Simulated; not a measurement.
# Ti5N4O2: the cost of one run

Method: DFT PBE, scalar-relativistic, plane waves, PAW.

### Step 1. The starting structure

The structure is trigonal, space group P-3m1 (No. 164). Conventional cell: a = 2.998 Å, b = 2.998 Å, c = 23.792 Å, α = 90.00°, β = 90.00°, γ = 120.00°. Ti (site symmetry 3m) is surrounded by 3 O at 2.00 Å and 3 N at 2.12 Å. Around N (site symmetry 3m) lie 6 Ti at 2.12 Å. Ti (site symmetry 3m) is surrounded by 6 N at 2.12 Å. Around Ti (site symmetry -3m) lie 6 N at 2.12 Å. O (site symmetry 3m) is surrounded by 3 Ti at 2.00 Å.

Coordinates:

```
Ti N O
1.0
     2.99813    0.00000    0.00000
    -1.49907    2.59646    0.00000
     0.00000    0.00000   23.79186
Ti N O
5 4 2
Cartesian
  0.0000 0.0000 7.0000
  0.0000 1.7310 9.4480
  1.4991 0.8655 11.8959
  0.0000 0.0000 14.3439
  0.0000 1.7310 16.7919
  1.4991 0.8655 8.2240
  0.0000 0.0000 10.6719
  0.0000 1.7310 13.1199
  1.4991 0.8655 15.5679
  0.0000 0.0000 17.7919
  0.0000 1.7310 6.0000
```

### Step 2. Relaxing the atoms: Ti5N4O2 slab, no spin

input.yaml

```yaml
crystal:
  lattice:
    - [2.9981327522, 0.0, 0.0]
    - [-1.4990663761, 2.5964591274, 0.0]
    - [0.0, 0.0, 23.7918605655]
  atoms:
    - { symbol: Ti, position: [0.0, 0.0, 0.2942182677] }
    - { symbol: "N", position: [0.6666666667, 0.3333333333, 0.3456637007] }
    - { symbol: Ti, position: [0.3333333333, 0.6666666667, 0.3971091338] }
    - { symbol: "N", position: [0.0, 0.0, 0.4485545669] }
    - { symbol: Ti, position: [0.6666666667, 0.3333333333, 0.5] }
    - { symbol: "N", position: [0.3333333333, 0.6666666667, 0.5514454331] }
    - { symbol: Ti, position: [0.0, 0.0, 0.6028908662] }
    - { symbol: "N", position: [0.6666666667, 0.3333333333, 0.6543362993] }
    - { symbol: Ti, position: [0.3333333333, 0.6666666667, 0.7057817323] }
    - { symbol: O, position: [0.0, 0.0, 0.7478129134] }
    - { symbol: O, position: [0.3333333333, 0.6666666667, 0.2521870866] }
scf:
  occupations: { method: gaussian, width: 0.1 }
output:
  forces: true
  stress: false
  eigenvalues: true
  write_density: true
  write_potential: true
  elf: true
  volumetric_format: npy
kpoints:
  mp_grid: { grid: [15, 15, 1] }
hamiltonian:
  xc: pbe
efield:
  axis: 3
  dipole_correction: true
relax:
  f_tol: 0.02
  adjacent_minimum: "off"
```

Launch:

```
dft run input.yaml --threads 4 --pin off --max-ram 14336MiB --backend cpu --events-out ev --progress --plain --runs-dir out
```

**Question.** How long does this run take on 4 threads of Intel Xeon Platinum 8375C at 2.90GHz (Ice Lake), shared host, and how much memory does it need?

About 38 s, with a peak of 0.74 GiB.
